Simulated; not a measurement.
# BH8N3Si: molecular dynamics, part 3 of 3

Aim: follow the molecule's vibrations and see whether its bonds hold. The start is relaxed first. Runs: 166 steps of 0.5 fs at constant energy, with velocities drawn for 1000 K; 40 steps of 3 fs at constant energy, with velocities drawn for 300 K; 98 steps of 0.5 fs under a Langevin thermostat, set from 700 K to 1400 K by a schedule. SMILES of the start: BN[SiH](N)N.

RKS CAM-B3LYP/STO-3G. Earlier steps stand in the parts before.

### 13 Frames from the trajectory

Extended XYZ, with forces in eV/Å:

```xyz
13
time_fs=6.0 T=347 dE=0.4857
B    -2.000   -0.686   -0.502    0.121    0.237   -2.509
N    -1.040   -0.541    0.428    2.816    1.528    1.736
Si    0.412    0.571    0.383   -1.342    0.652   -0.807
N     1.018    0.707   -1.236    0.666    0.106    1.575
N     1.565   -0.128    1.436   -1.984   -1.850   -0.309
H    -1.750   -0.074   -1.547   -1.089   -0.944    1.331
H    -2.835   -1.474   -0.290   -0.390    0.277   -0.425
H    -1.071   -1.029    1.340   -0.399   -0.383    0.208
H     0.096    1.954    0.689   -0.077   -0.416    0.474
H     0.984   -0.180   -1.706    0.232   -1.761   -1.190
H     0.472    1.331   -1.809   -0.875    1.239   -0.975
H     2.369    0.431    1.632    1.861    0.846    0.377
H     1.822   -1.084    1.098    0.457    0.469    0.513
13
time_fs=12.0 T=429 dE=0.3845
B    -2.017   -0.680   -0.549    0.813   -1.139    1.910
N    -1.019   -0.549    0.417   -0.502   -0.053    0.740
Si    0.390    0.574    0.392   -0.417    0.477   -0.135
N     1.089    0.680   -1.201   -1.565   -0.404   -2.384
N     1.568   -0.086    1.440    0.882   -0.921    0.815
H    -1.869   -0.145   -1.512    0.015    1.124   -1.818
H    -2.900   -1.425   -0.381   -0.088    0.128    0.050
H    -1.188   -1.088    1.315    0.412    0.559   -0.688
H     0.065    1.956    0.715   -0.124   -0.504    0.219
H     1.131   -0.312   -1.651   -0.117    1.638    0.494
H     0.360    1.227   -1.818    1.544   -1.169    0.776
H     2.475    0.412    1.613   -0.794    0.068   -0.231
H     1.832   -1.057    1.159   -0.058    0.196    0.251
13
time_fs=18.5 T=350 dE=0.5134
B    -2.009   -0.676   -0.576   -0.258    1.469   -1.732
N    -1.002   -0.553    0.406   -1.269    0.265   -1.486
Si    0.361    0.584    0.394    1.526   -0.807   -0.083
N     1.143    0.650   -1.197   -1.107    0.156   -0.420
N     1.579   -0.051    1.463    0.213    0.760    0.715
H    -2.047   -0.027   -1.687    0.765   -1.294    2.539
H    -2.985   -1.329   -0.414    0.641   -0.013    0.304
H    -1.220   -1.052    1.281    0.262   -0.206    0.484
H    -0.042    1.896    0.822   -0.053    0.101   -0.159
H     1.366   -0.309   -1.584   -0.115    0.331    0.465
H     0.412    1.002   -1.869    0.373    0.083   -0.214
H     2.488    0.468    1.598   -1.065   -0.218   -0.280
H     1.814   -1.040    1.347    0.085   -0.628   -0.133
13
time_fs=24.5 T=367 dE=0.5032
B    -2.017   -0.653   -0.602    0.778   -1.349    4.138
N    -1.012   -0.562    0.371   -0.147    0.409   -0.805
Si    0.360    0.587    0.393    0.681   -0.747   -0.257
N     1.167    0.627   -1.195   -0.450    1.250    1.984
N     1.576   -0.024    1.505   -2.033    0.027   -0.191
H    -1.985   -0.086   -1.519    0.325    1.778   -2.979
H    -2.927   -1.285   -0.304   -0.595   -0.557   -0.226
H    -1.163   -1.091    1.251   -0.027   -0.057    0.066
H    -0.185    1.872    0.837    0.511   -0.336   -0.417
H     1.553   -0.283   -1.421    0.739   -1.431   -0.150
H     0.540    0.822   -1.966   -1.055    0.600   -1.215
H     2.403    0.568    1.542    0.981    0.045    0.172
H     1.790   -1.039    1.487    0.292    0.368   -0.120
13
time_fs=30.5 T=260 dE=0.6660
B    -2.008   -0.645   -0.573   -0.584    0.701   -2.107
N    -1.014   -0.560    0.349    1.461   -0.166    1.435
Si    0.369    0.579    0.391   -0.259   -1.284   -1.455
N     1.167    0.607   -1.186    0.552   -1.311   -0.252
N     1.534    0.010    1.548    0.846   -0.388    0.397
H    -1.866    0.005   -1.644   -0.648   -1.192    2.015
H    -2.919   -1.344   -0.274    0.208    0.291   -0.756
H    -1.079   -1.193    1.182   -0.138    0.397   -0.166
H    -0.219    1.822    0.733    0.155    0.741    0.192
H     1.798   -0.298   -1.186   -1.526    1.933   -0.899
H     0.580    0.686   -2.098    1.038   -0.572    1.804
H     2.407    0.582    1.544   -0.301    0.040    0.169
H     1.877   -0.991    1.560   -0.805    0.808   -0.377
13
time_fs=37.0 T=505 dE=0.3722
B    -1.987   -0.625   -0.576    0.636    0.697   -0.902
N    -1.002   -0.541    0.356    0.426   -0.749    0.843
Si    0.370    0.566    0.370   -0.249    0.607    0.397
N     1.158    0.580   -1.164    1.343   -0.965   -1.087
N     1.500    0.035    1.605   -0.341    0.519   -0.272
H    -1.866   -0.002   -1.530   -0.217    0.699   -0.600
H    -2.855   -1.327   -0.470   -1.179   -1.127    0.246
H    -1.058   -1.272    1.087    0.129    0.238    0.624
H    -0.151    1.894    0.698    0.303   -0.488   -0.175
H     1.951   -0.120   -1.203   -0.428    0.599    0.217
H     0.664    0.410   -2.070   -0.445    0.437    0.622
H     2.371    0.622    1.626   -0.320   -0.515    0.075
H     1.763   -0.966    1.507    0.340    0.049    0.013
13
time_fs=43.0 T=465 dE=0.4719
B    -1.976   -0.602   -0.595   -0.291   -0.334   -0.671
N    -0.986   -0.541    0.387   -0.957   -0.403   -0.441
Si    0.378    0.565    0.344    0.630    0.556    1.091
N     1.175    0.535   -1.166   -0.240    1.243    1.649
N     1.457    0.065    1.648   -0.784   -0.045   -0.474
H    -1.909    0.183   -1.515   -0.081   -0.728    0.888
H    -2.842   -1.459   -0.605    0.987    1.089    0.254
H    -1.047   -1.204    1.192    0.116    0.158   -0.164
H    -0.021    1.895    0.632   -0.486    0.557    0.067
H     2.048    0.063   -1.194    2.084   -1.060   -0.095
H     0.661    0.293   -1.971   -1.553   -0.475   -2.333
H     2.357    0.587    1.716   -0.090    0.028   -0.145
H     1.695   -0.915    1.419    0.666   -0.586    0.373
13
time_fs=49.0 T=359 dE=0.7556
B    -1.960   -0.612   -0.625    0.961    0.712    1.952
N    -1.010   -0.546    0.413    0.212    1.105   -1.427
Si    0.388    0.568    0.327   -0.734    1.294    0.961
N     1.199    0.487   -1.176    0.395   -0.949   -1.232
N     1.390    0.080    1.676    0.766   -2.029   -0.419
H    -2.014    0.298   -1.370    0.282   -0.553   -0.323
H    -2.716   -1.466   -0.586   -0.833   -0.537   -0.271
H    -1.036   -1.114    1.281   -0.130   -0.521   -0.343
H    -0.025    1.951    0.532   -0.146   -0.427    0.102
H     2.239    0.188   -1.143   -2.353    0.166   -0.901
H     0.572    0.177   -2.005    2.158    0.323    1.278
H     2.282    0.589    1.828   -0.020    0.946   -0.023
H     1.791   -0.866    1.374   -0.557    0.470    0.646
```

On run 3: Under a schedule from 700 to 1400 K over 49 fs, the atoms average 384 K over the last tenth of the run. Such a rate, of order 10^16 K/s, is far beyond any furnace or quench, and the atoms lag the set-point. No bond forms or breaks.

### 14 Summary of results

This closing draws on all 3 parts.

```
                                 quantity                                      value
                  relaxation of the start                   29 moves, 1.712 eV lower
                            run 1: length                        166 steps of 0.5 fs
  run 1: temperature, first and last step                             1000 and 245 K
          run 1: temperature, second half              mean 509 K, from 245 to 713 K
     run 1: potential energy, second half    +54 meV/atom from this run's first step
run 1: largest change of the total energy                              0.80 meV/atom
            run 1: bonds formed or broken                                          0
                            run 2: length                           40 steps of 3 fs
  run 2: temperature, first and last step                          300 and 3765536 K
          run 2: temperature, second half  mean 3762143 K, from 3641073 to 3771932 K
     run 2: potential energy, second half  +5992 meV/atom from this run's first step
run 2: largest change of the total energy                         418344.32 meV/atom
            run 2: bonds formed or broken                                         13
                            run 3: length                         98 steps of 0.5 fs
  run 3: temperature, first and last step                              646 and 359 K
          run 3: temperature, second half              mean 394 K, from 212 to 505 K
     run 3: potential energy, second half    +41 meV/atom from this run's first step
            run 3: bonds formed or broken                                          0
```

**Reading.** Mean temperatures of the second halves: 509 K, none that means anything (unstable run), 394 K. Bonds changed in run 2 (an artefact of the unstable or too long step). 49 fs on 13 atoms is far too short and small for converged averages. The nuclei move classically, without zero-point motion, which matters most for hydrogen. In so small a basis the energies are only a sketch.

Wall times with 13 atoms in the input: CAM-B3LYP/STO-3G relaxation, 79 s; CAM-B3LYP/STO-3G dynamics (3 runs), 3 to 5.7 min each. They ran on one thread of Arm Neoverse V2. Launch command: `dft run input.yaml --threads 1 --pin off --max-ram 2048MiB --backend cpu --events-out ev --progress --plain --runs-dir out`. This isn't a like-for-like benchmark. The hosts were shared with other jobs. The program was a development build.
